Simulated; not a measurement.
# Monolayer GaN (honeycomb type, a generated structure): simulated STM, part 2 of 3

The task: relax monolayer GaN (honeycomb type, a generated structure) and compute the vacuum tail of its states by energy, as an STM tip samples it.

DFT PBE+D3(BJ), scalar-relativistic, plane waves, PAW. Earlier steps stand in the parts before.

## (4) Relaxing the atoms

Contents of input.yaml:

```yaml
crystal:
  lattice:
    - [3.2058153733, 2.8e-09, 0.0]
    - [-1.6029076891, 2.7763175517, 0.0]
    - [0.0, 0.0, 20.0033400636]
  atoms:
    - { symbol: Ga, position: [0.3333333333, 0.6666666667, 0.5000834876] }
    - { symbol: "N", position: [0.6666666667, 0.3333333333, 0.4999165124] }
basis:
  ecutwfc: 420.0
  fft_grid_basis: typed
kpoints:
  mp_grid: { grid: [9, 9, 1] }
hamiltonian:
  xc: pbe
  dispersion: d3bj
scf:
  occupations: { method: gaussian, width: 0.05 }
output:
  forces: true
  eigenvalues: true
efield:
  axis: 3
  dipole_correction: true
  ramp_width: 0.04
relax:
  adjacent_minimum: "off"
  f_tol: 0.04
  max_steps: 40
```

Command:

```sh
> dft run input.yaml --threads 1 --pin off --max-ram 2211MiB --backend cpu --events-out ev --progress --plain --runs-dir out
```

The log of the run:

```text
Warning: RAYON_NUM_THREADS=1 ignored (pool sized by the plan → 1); use --threads N
Engine: dft, x86_64-unknown-linux-gnu
Pseudopotentials: kind: paw
Pseudopotential: Ga, paw, valence charge 13, recommended cutoff 420 eV (normal), Ga.paw
Pseudopotential: N, paw, valence charge 5, recommended cutoff 420 eV (normal), N.paw
Functional definition: PBE
  parameter kappa = 0.804
  parameter beta = 0.06672455060314922
  exchange = pbe_x(kappa = kappa, mu = beta*pi^2/3)
  correlation = pbe_c(beta = beta)
Crystal: 2 atoms, lattice volume = 178.037 Å³
Basis set: ecut = 420 eV, 3559 PW (Γ), exchange–correlation on 48×48×270 points (8 copies of the dense FFT grid, shifted against one another)
Bands: 13, of which v1, the nominal top of the filled ones, is band 9 counted from 1 (8 counted from 0)
Symmetry: 6 space group operations
Space group: P3m1 (ITA 156), of the structure as read, at distance tolerance 5.6e-5 Å
k-points: 12 of 81 (time reversal used)
Non-local potential: Ga, projectors of the file, l = 0: 2, l = 1: 2, l = 2: 3, l = 3: 1
Non-local potential: N, projectors of the file, l = 0: 2, l = 1: 2, l = 2: 1
PAW form: soft (Blöchl's): semilocal exchange-correlation on the pseudo side does not see the compensation charge
PAW one-centre angular grid: Ga, 590 points (default); XC on 64 Gauss nodes
PAW one-centre angular grid: N, 110 points (default); XC on 64 Gauss nodes
Initial density: superposition of atomic densities (neutral atoms: chi_scale 0, normalization atom), corrected by the library's trained network
Initial wavefunctions: pseudopotential atomic-orbital guess
Functional: x = pbe(κ = 0.804, μ = 0.2195149727645171), c = pbe(β = 0.06672455060314922)
SCF iter   1: F=—  HF=-4167.382481 eV  |F-HF|=—  |Δ(HF+E_count)|=         —  Δρ=2.01e-3  dr2=5.92e-3  ethr=1.77e-3  p=0.001 e·Å  D=7.80e-4 V/Å  ΔV_dip=-0.02 eV  dr2_dipole=6.03e-8  V_vac-E_F(+/−)=3.98/3.99 eV  ⟨swp⟩=6.2  Hψ=953  notcnv=0
efield: sawtooth ramp at fractional position 0.9800 (placed from the atoms, in the widest stretch of the axis that holds none; the zero of the levels goes with the place), width 0.0400; the density the first Hamiltonian is built on has a dipole p = 0.001 e·Å; the dipole correction subtracts the counter field D = 7.80e-4 V/Å, which shifts the + side's vacuum level by -0.02 eV against the − side's; the planar-averaged density in the ramp window peaks in size at 1.1e-5 e/Å³
preconditioner: auto → none  [insulator: Δε(μ)=2.125 eV  Ē_g=15.982 eV  σ=0.050 eV  W_gap=1.00  n_scr=10 (ndim 8)  ℏωp=11.8 eV  f_vac=0.792  D(μ)=0.00/eV (n_scr^D=0)  ε∞_Penn≈1.5]
SCF iter   2: F=—  HF=-4167.383082 eV  |F-HF|=—  |Δ(HF+E_count)|=   6.02e-4  Δρ=1.19e-3  dr2=2.44e-3  ethr=3.29e-5  p=0.001 e·Å  D=9.55e-4 V/Å  ΔV_dip=-0.02 eV  dr2_dipole=1.46e-9  V_vac-E_F(+/−)=4.15/4.17 eV  ⟨swp⟩=2.2  Hψ=382  notcnv=0
SCF iter   3: F=—  HF=-4167.382839 eV  |F-HF|=—  |Δ(HF+E_count)|=   2.43e-4  Δρ=4.47e-4  dr2=2.01e-4  ethr=1.35e-5  p=0.001 e·Å  D=9.64e-4 V/Å  ΔV_dip=-0.02 eV  dr2_dipole=1.44e-10  V_vac-E_F(+/−)=4.13/4.15 eV  ⟨swp⟩=2.1  Hψ=224  notcnv=0
SCF iter   4: F=—  HF=-4167.383140 eV  |F-HF|=—  |Δ(HF+E_count)|=   3.01e-4  Δρ=5.68e-5  dr2=4.18e-6  ethr=1.12e-6  p=0.001 e·Å  D=9.21e-4 V/Å  ΔV_dip=-0.02 eV  dr2_dipole=2.18e-8  V_vac-E_F(+/−)=4.18/4.20 eV  ⟨swp⟩=2.0  Hψ=249  notcnv=0
iter 5 did not close the SCF: its close was put off for the readings that it lacked (scf_convergence_deferred on its scf_iter line)
SCF iter   5: F=-4167.383154 eV  HF=-4167.383151 eV  |F-HF|=2.63e-6  |Δ(HF+E_count)|=   1.11e-5  Δρ=1.91e-5  dr2=4.88e-7  ethr=2.32e-8  p=0.001 e·Å  D=1.03e-3 V/Å  ΔV_dip=-0.02 eV  dr2_dipole=1.25e-8  V_vac-E_F(+/−)=4.19/4.21 eV  ⟨swp⟩=2.0  Hψ=292  notcnv=0
SCF iter   6: F=-4167.383154 eV  HF=-4167.383154 eV  |F-HF|=8.00e-8  |Δ(HF+E_count)|=   2.80e-6  Δρ=5.33e-6  dr2=2.15e-7  ethr=2.71e-9  p=0.001 e·Å  D=9.17e-4 V/Å  ΔV_dip=-0.02 eV  dr2_dipole=2.94e-8  V_vac-E_F(+/−)=4.19/4.21 eV  ⟨swp⟩=4.9  Hψ=751  notcnv=0
SCF 1 converged in 6 iterations: F = -4167.383154 eV  dr2 = 2.15e-7
relax step   1: F+E_penalty+E_count = -4167.38315360 eV  Δ(F+E_penalty+E_count) = +0.000e0 eV  max|allowed force component| = 1.102e-2 eV/Å  Δτ_max = 0.0000 Å  (6 SCF iters, dr2 threshold 4.00e-5 eV, accepted)
Initial density: handed on by an earlier stage of this run
Initial wavefunctions: those handed on with the density
iter 1 solved again at ethr=1.20e-9 eV; its pass at ethr=3.10e-3 eV (dr2=2.16e-7 eV) is discarded
SCF iter   1: F=—  HF=-4167.383137 eV  |F-HF|=—  |Δ(HF+E_count)|=         —  Δρ=5.34e-6  dr2=2.16e-7  ethr=1.20e-9  p=0.001 e·Å  D=9.17e-4 V/Å  ΔV_dip=-0.02 eV  dr2_dipole=2.95e-8  V_vac-E_F(+/−)=4.19/4.21 eV  ⟨swp⟩=1.0  Hψ=600  notcnv=0
efield: sawtooth ramp at fractional position 0.9800 (handed on by an earlier solve), width 0.0400; the density the first Hamiltonian is built on has a dipole p = 0.001 e·Å; the dipole correction subtracts the counter field D = 9.17e-4 V/Å, which shifts the + side's vacuum level by -0.02 eV against the − side's; the planar-averaged density in the ramp window peaks in size at 6.9e-6 e/Å³
preconditioner: auto → none  [insulator: Δε(μ)=2.189 eV  Ē_g=16.064 eV  σ=0.050 eV  W_gap=1.00  n_scr=10 (ndim 8)  ℏωp=11.8 eV  f_vac=0.790  D(μ)=0.00/eV (n_scr^D=0)  ε∞_Penn≈1.5]
SCF iter   2: F=—  HF=-4167.383154 eV  |F-HF|=—  |Δ(HF+E_count)|=   1.65e-5  Δρ=3.92e-6  dr2=1.09e-7  ethr=1.20e-9  p=0.001 e·Å  D=1.04e-3 V/Å  ΔV_dip=-0.02 eV  dr2_dipole=1.51e-8  V_vac-E_F(+/−)=4.19/4.21 eV  ⟨swp⟩=2.2  Hψ=260  notcnv=0
iter 3 did not close the SCF: its close was put off until two iterations running show no level that it waits for move by more than its bar (scf_convergence_deferred on its scf_iter line)
SCF iter   3: F=-4167.383154 eV  HF=-4167.383154 eV  |F-HF|=2.93e-8  |Δ(HF+E_count)|=   1.84e-8  Δρ=1.09e-6  dr2=1.62e-9  ethr=5.56e-10  p=0.001 e·Å  D=9.88e-4 V/Å  ΔV_dip=-0.02 eV  dr2_dipole=1.32e-12  V_vac-E_F(+/−)=4.19/4.21 eV  ⟨swp⟩=7.0  Hψ=713  notcnv=0
iter 4 did not close the SCF: its close was put off until two iterations running show no level that it waits for move by more than its bar (scf_convergence_deferred on its scf_iter line)
SCF iter   4: F=-4167.383154 eV  HF=-4167.383154 eV  |F-HF|=1.00e-11  |Δ(HF+E_count)|=   2.99e-8  Δρ=2.00e-7  dr2=5.00e-11  ethr=9.01e-12  p=0.001 e·Å  D=9.88e-4 V/Å  ΔV_dip=-0.02 eV  dr2_dipole=1.04e-13  V_vac-E_F(+/−)=4.19/4.21 eV  ⟨swp⟩=3.4  Hψ=629  notcnv=0
iter 5 did not close the SCF: its close was put off until two iterations running show no level that it waits for move by more than its bar (scf_convergence_deferred on its scf_iter line)
SCF iter   5: F=-4167.383154 eV  HF=-4167.383154 eV  |F-HF|=0.00e0  |Δ(HF+E_count)|=  2.46e-11  Δρ=7.95e-8  dr2=7.82e-12  ethr=1.00e-12  p=0.001 e·Å  D=9.88e-4 V/Å  ΔV_dip=-0.02 eV  dr2_dipole=9.46e-14  V_vac-E_F(+/−)=4.19/4.21 eV  ⟨swp⟩=1.2  Hψ=482  notcnv=0
SCF iter   6: F=-4167.383154 eV  HF=-4167.383154 eV  |F-HF|=3.64e-12  |Δ(HF+E_count)|=  2.73e-12  Δρ=3.38e-8  dr2=2.14e-12  ethr=1.00e-12  p=0.001 e·Å  D=9.88e-4 V/Å  ΔV_dip=-0.02 eV  dr2_dipole=2.02e-14  V_vac-E_F(+/−)=4.19/4.21 eV  ⟨swp⟩=1.0  Hψ=360  notcnv=0
SCF 2 converged in 6 iterations: F = -4167.383154 eV  dr2 = 2.14e-12
relax step   2: F+E_penalty+E_count = -4167.38315375 eV  Δ(F+E_penalty+E_count) = -1.527e-7 eV  max|allowed force component| = 1.146e-2 eV/Å  Δτ_max = 0.0000 Å  (6 SCF iters, accepted)
SCF converged after 6 iterations
Free energy (F): -4167.383154 eV
Harris-Foulkes:  -4167.383154 eV  (|F-HF|=3.64e-12)
Internal energy: -4167.383154 eV  (E = F + TS)
E sigma→0 (E₀):  -4167.383154 eV
Fermi energy:    -2.321778 eV
Dipole field:    D = 0.000988 V/Å  (p = 0.000972 e·Å, saw-weighted, corrected)
Work function:   Φ+ = 4.1880 eV   Φ− = 4.2078 eV
Levels:          The Fermi level and band energies are counted from a zero that moves with the ramp; work functions are not
--- Per-component energies (eV) ---
  E_band       = -235.491216
  E_kinetic    = 244.711968
  E_local      = -11299.063321  (includes V_loc(G=0)·N_el)
  E_nonlocal   = 472.865951
  E_hartree    = 5456.221843
  E_xc         = -127.773858
  E_vxc        = -132.528491  (∫ρ·V_xc dr)
  E_paw        = -2118.344714  (= ΣΔE_a)
  E_vpaw       = -433.920917  (= ΣTr[D̂ρ^β])
  E_aug_tail   = -0.000047  (compensation charges beyond the density's cutoff)
  E_efield     = 0.000000  (sawtooth field / dipole correction)
  E_vefield    = -0.000012  (∫n·V_field dr)
  E_ewald      = 3204.176319
  E_disp       = -0.177296  (pairwise vdW)
  E_smearing   = -0.000000  (= −TS)
  E_closure    = -0.000000  (closes the sum)
  Σ components = -4167.383154   (vs F -4167.383154, Δ=0.00e0)
--- Forces (eV/Å), atoms counted from 1 ---
  atom   1  Ga     0.00000000     0.00000000    -0.01145912
  atom   2  N     -0.00000000    -0.00000000     0.01145800
  max |Σ_I F_I| component: 1.12e-6 eV/Å
--- Band table (eV; the first three rows and the last of 12) ---
  k-point 0: bands = ["-18.7054", "-16.8096", "-16.8096", "-16.5556", "-16.5556", "-15.8704", "-6.0029", "-3.7018", "-3.7018", "-1.2278", "1.3556", "1.6788", "2.2831"]
  k-point 1: bands = ["-18.6143", "-16.8139", "-16.7751", "-16.5705", "-16.5578", "-15.8036", "-5.8081", "-4.7076", "-3.9479", "-0.5163", "1.5212", "1.9682", "2.5648"]
  k-point 2: bands = ["-18.3979", "-16.8068", "-16.6857", "-16.6074", "-16.5632", "-15.5859", "-6.4737", "-5.2621", "-4.5181", "0.5271", "1.8786", "2.7281", "3.3140"]
  k-point 11: bands = ["-17.9888", "-16.7731", "-16.6599", "-16.6080", "-16.5044", "-14.3327", "-8.9708", "-7.6778", "-3.4166", "1.6702", "4.0086", "5.4708", "5.9519"]
--- Relaxed structure (2 steps of the walk, 2 accepted, 0 SCFs on fresh bases) ---
  F+E_penalty+E_count = -4167.38315375 eV   max|allowed force component| = 1.146e-2 eV/Å
  atoms:
    - { symbol: Ga, position: [0.3333333333333333, 0.6666666666666665, 0.5000834876000001] }
    - { symbol: N, position: [0.6666666666666665, 0.3333333333333332, 0.4999165124] }
```

Wall time 3.4 s (1 thread of Intel Xeon 6975P-C (Granite Rapids), shared host); peak memory 0.42 GiB.

Step by step:

```
step  E - E(step 1) (eV/cell)  largest force component (eV/Å)
   1                   0.0000                          0.0110
   2                   0.0000                          0.0115
```

Step 1 is the start.

Read from this run: gap on the mesh 2.19 eV.

## (5) Densities by energy window

The windows are in eV from the zero of bias; a denser mesh resolves them.

Changes to input.yaml since step 4:

```diff
@@ -12,3 +12,3 @@
 kpoints:
-  mp_grid: { grid: [9, 9, 1] }
+  mp_grid: { grid: [39, 39, 1] }
 hamiltonian:
@@ -21,2 +21,16 @@
   eigenvalues: true
+  band_densities:
+    - { e_range: [-3.1, -2.3] }
+    - { e_range: [-2.3, -1.7] }
+    - { e_range: [-1.7, -1.35] }
+    - { e_range: [-1.35, 0.0] }
+    - { e_range: [0.0, 1.35] }
+    - { e_range: [1.35, 1.7] }
+    - { e_range: [1.7, 2.3] }
+    - { e_range: [2.3, 2.9] }
+  band_residual_tolerance: 1.0e-05
+  write_potential: true
+  elf: true
+  write_density: true
+  volumetric_format: npy
 efield:
@@ -25,5 +39,7 @@
   ramp_width: 0.04
-relax:
-  adjacent_minimum: "off"
-  f_tol: 0.04
-  max_steps: 40
+checkpoint:
+  read: start.run
+  write: ck
+  compress: false
+  write_wavefunctions: false
+  write_every: 100000
```

Command:

```sh
> dft run input.yaml --threads 1 --pin off --max-ram 2211MiB --backend cpu --events-out ev --progress --plain --runs-dir out
```

The log of the run:

```text
Warning: RAYON_NUM_THREADS=1 ignored (pool sized by the plan → 1); use --threads N
[... 9 set-up lines as earlier in the session ...]
Crystal: 2 atoms, lattice volume = 178.037 Å³
Basis set: ecut = 420 eV, 3559 PW (Γ), exchange–correlation on 48×48×270 points (8 copies of the dense FFT grid, shifted against one another)
Bands: 13, of which v1, the nominal top of the filled ones, is band 9 counted from 1 (8 counted from 0)
[... 2 set-up lines as earlier in the session ...]
k-points: 147 of 1521 (time reversal used)
[... 5 set-up lines as earlier in the session ...]
Initial density: read from a saved state, or passed on in memory by an earlier SCF of this step, an earlier step, the calling program or the single point that the run made first
Stability of the state it starts from, as read at its close in the unpolarized treatment: not read negative (Ritz values of 1 − χ₀K, real part plus size of imaginary part, from 0.94 to 3.3, by its mixing steps under the symmetry group of the SCF that read it)
[... 2 set-up lines as earlier in the session ...]
iter 1 solved again at ethr=4.20e-8 eV; its pass at ethr=3.10e-3 eV (dr2=7.57e-6 eV) is discarded
SCF iter   1: F=—  HF=-4167.383361 eV  |F-HF|=—  |Δ(HF+E_count)|=         —  Δρ=1.07e-5  dr2=1.86e-7  ethr=4.20e-8  p=0.001 e·Å  D=9.88e-4 V/Å  ΔV_dip=-0.02 eV  dr2_dipole=3.63e-13  V_vac-E_F(+/−)=4.19/4.21 eV  ⟨swp⟩=4.2  Hψ=18310  notcnv=0
efield: sawtooth ramp at fractional position 0.9800 (handed on by an earlier solve), width 0.0400; the density the first Hamiltonian is built on has a dipole p = 0.001 e·Å; the dipole correction subtracts the counter field D = 9.88e-4 V/Å, which shifts the + side's vacuum level by -0.02 eV against the − side's; the planar-averaged density in the ramp window peaks in size at 6.9e-6 e/Å³
preconditioner: auto → none  [insulator: Δε(μ)=2.189 eV  Ē_g=16.057 eV  σ=0.050 eV  W_gap=1.00  n_scr=10 (ndim 8)  ℏωp=11.8 eV  f_vac=0.790  D(μ)=0.00/eV (n_scr^D=0)  ε∞_Penn≈1.5]
SCF iter   2: F=-4167.383377 eV  HF=-4167.383377 eV  |F-HF|=5.10e-8  |Δ(HF+E_count)|=   1.63e-5  Δρ=7.75e-6  dr2=7.18e-8  ethr=5.56e-10  p=0.001 e·Å  D=9.88e-4 V/Å  ΔV_dip=-0.02 eV  dr2_dipole=1.58e-12  V_vac-E_F(+/−)=4.19/4.21 eV  ⟨swp⟩=13.3  Hψ=17711  notcnv=0
SCF 1 converged in 2 iterations: F = -4167.383377 eV  dr2 = 7.18e-8
WARN: The output density's exchange-correlation potential varies sharply where the density is thin. Do not read a vacuum level from v_tot or v_xc, or from such a field of the output density. On a cell that repeats whose density bears no net charge and no dipole along the vacuum's axis use v_es (v_loc + v_h of the components); under efield.dipole_correction with no amplitude use v_es + v_field, which holds any external_charges[].barrier, or the levels of the report's work_function block, which leave it out; under a non-zero efield.amplitude the vacuum is tilted and has no level; on a cell that repeats and bears such a dipole with no correction it is tilted too, and efield.dipole_correction with no amplitude gives each side of its ramp a level where efield: is served; in a cell that repeats whose density bears a net charge (total_charge, or a fill off its count) it is curved and has none; of a slab under crystal.periodic whose density bears no net charge use v_es, which has a level on each side, short of where the two are joined; of another it falls or rises all the way out and has none; of a slab beside external_charges read slab_vacuum_level instead, which it has where they leave it neutral. The grid or the basis barely resolves most such structure, and the values can differ between equally converged runs; as a rule a tighter scf.convergence.dr2_threshold does not remove it. Where the density itself ripples (under the LDA too) a higher basis.ecutwfc lessens it. The files hold the spikes' plane waves up to the density's cutoff. Files: v_tot_of_output_density and the like, and their columns of v_z.tsv (output.write_potential); v_xc_of_output_density and the like, and their columns of v_comp_z.tsv (output.write_potential_components). Measured: with its Gaussian average of σ = 0.25 Å subtracted twice, the exchange-correlation potential is over 0.1 eV at 3 of the grid points where the equally averaged density (valence and model cores) is under 1e-3 e/Å³, and 0.125 eV at the most among them, at an averaged density of 7.4e-7 e/Å³. The input density's (outcome.potential() and, of a run that writes arrays, v_tot and v_xc) is over 0.1 eV, so measured, at 1 points of its own thin density, 0.114 eV at the most. See output.write_potential in the manual, Limitations
SCF converged after 2 iterations
Free energy (F): -4167.383377 eV
Harris-Foulkes:  -4167.383377 eV  (|F-HF|=5.10e-8)
Internal energy: -4167.383377 eV  (E = F + TS)
E sigma→0 (E₀):  -4167.383377 eV
Fermi energy:    -2.322388 eV
Dipole field:    D = 0.000990 V/Å  (p = 0.000974 e·Å, saw-weighted, corrected)
Work function:   Φ+ = 4.1887 eV   Φ− = 4.2084 eV
Levels:          The Fermi level and band energies are counted from a zero that moves with the ramp; work functions are not
--- Per-component energies (eV) ---
  E_band       = -235.500914
  E_kinetic    = 244.712247
  E_local      = -11299.059211  (includes V_loc(G=0)·N_el)
  E_nonlocal   = 472.865856
  E_hartree    = 5456.216035
  E_xc         = -127.775114
  E_vxc        = -132.529961  (∫ρ·V_xc dr)
  E_paw        = -2118.342168  (= ΣΔE_a)
  E_vpaw       = -433.917017  (= ΣTr[D̂ρ^β])
  E_aug_tail   = -0.000047  (compensation charges beyond the density's cutoff)
  E_efield     = 0.000000  (sawtooth field / dipole correction)
  E_vefield    = -0.000012  (∫n·V_field dr)
  E_ewald      = 3204.176319
  E_disp       = -0.177296  (pairwise vdW)
  E_smearing   = -0.000000  (= −TS)
  E_closure    = 0.000000  (closes the sum)
  Σ components = -4167.383377   (vs F -4167.383377, Δ=0.00e0)
--- Forces (eV/Å), atoms counted from 1 ---
  atom   1  Ga     0.00000000     0.00000000    -0.01145963
  atom   2  N     -0.00000000    -0.00000000     0.01145705
  max |Σ_I F_I| component: 2.58e-6 eV/Å
--- Band table (eV; the first three rows and the last of 147) ---
  k-point 0: bands = ["-18.7061", "-16.8100", "-16.8100", "-16.5559", "-16.5559", "-15.8708", "-6.0034", "-3.7027", "-3.7027", "-1.2282", "1.3554", "1.6788", "2.2830"]
  k-point 1: bands = ["-18.7010", "-16.8103", "-16.8081", "-16.5568", "-16.5560", "-15.8673", "-5.9929", "-3.7724", "-3.7165", "-1.1747", "1.3647", "1.6948", "2.2983"]
  k-point 2: bands = ["-18.6859", "-16.8113", "-16.8025", "-16.5592", "-16.5564", "-15.8568", "-5.9614", "-3.9652", "-3.7579", "-1.0305", "1.3921", "1.7424", "2.3438"]
  k-point 146: bands = ["-17.9895", "-16.7734", "-16.6603", "-16.6083", "-16.5048", "-14.3334", "-8.9714", "-7.6785", "-3.4173", "1.6700", "4.0080", "5.4706", "5.9514"]
--- Band densities, each state counted as filled ---
  window                                       electrons  max residual (eV)  cut levels
  e_range: [-3.1, -2.3]                         1.072978             3.2e-9           0
  e_range: [-2.3, -1.7]                         0.749507             3.2e-9           0
  e_range: [-1.7, -1.35]                        0.649573             3.1e-9           0
  e_range: [-1.35, 0]                           0.302433             1.9e-9           0
  e_range: [0, 1.35]                            0.024984             3.3e-6           0
  e_range: [1.35, 1.7]                          0.047337             1.0e-6           0
  e_range: [1.7, 2.3]                           0.126233             1.3e-6           0
  e_range: [2.3, 2.9]                           0.149901             1.6e-6           0
```

Wall time 17 s (1 thread of Intel Xeon 6975P-C (Granite Rapids), shared host); peak memory 0.66 GiB.

Read from this run: gap on the mesh 2.19 eV.

band_densities.tsv:

```
# window	n_electrons	max_residual_ev	n_cut_levels
# fermi_ev = -2.322388
# range_zeros_ev = -2.322388
# range_zeros_ev: from where a range's energies are measured, in spin up and in spin down where the run solves two channels
e_range_-3.1_-2.3	1.072978	3.182e-9	0
e_range_-2.3_-1.7	0.749507	3.174e-9	0
e_range_-1.7_-1.35	0.649573	3.098e-9	0
e_range_-1.35_0	0.302433	1.854e-9	0
e_range_0_1.35	0.024984	3.348e-6	0
e_range_1.35_1.7	0.047337	1.030e-6	0
e_range_1.7_2.3	0.126233	1.314e-6	0
e_range_2.3_2.9	0.149901	1.566e-6	0
```

(Part 2 of 3 ends here.)
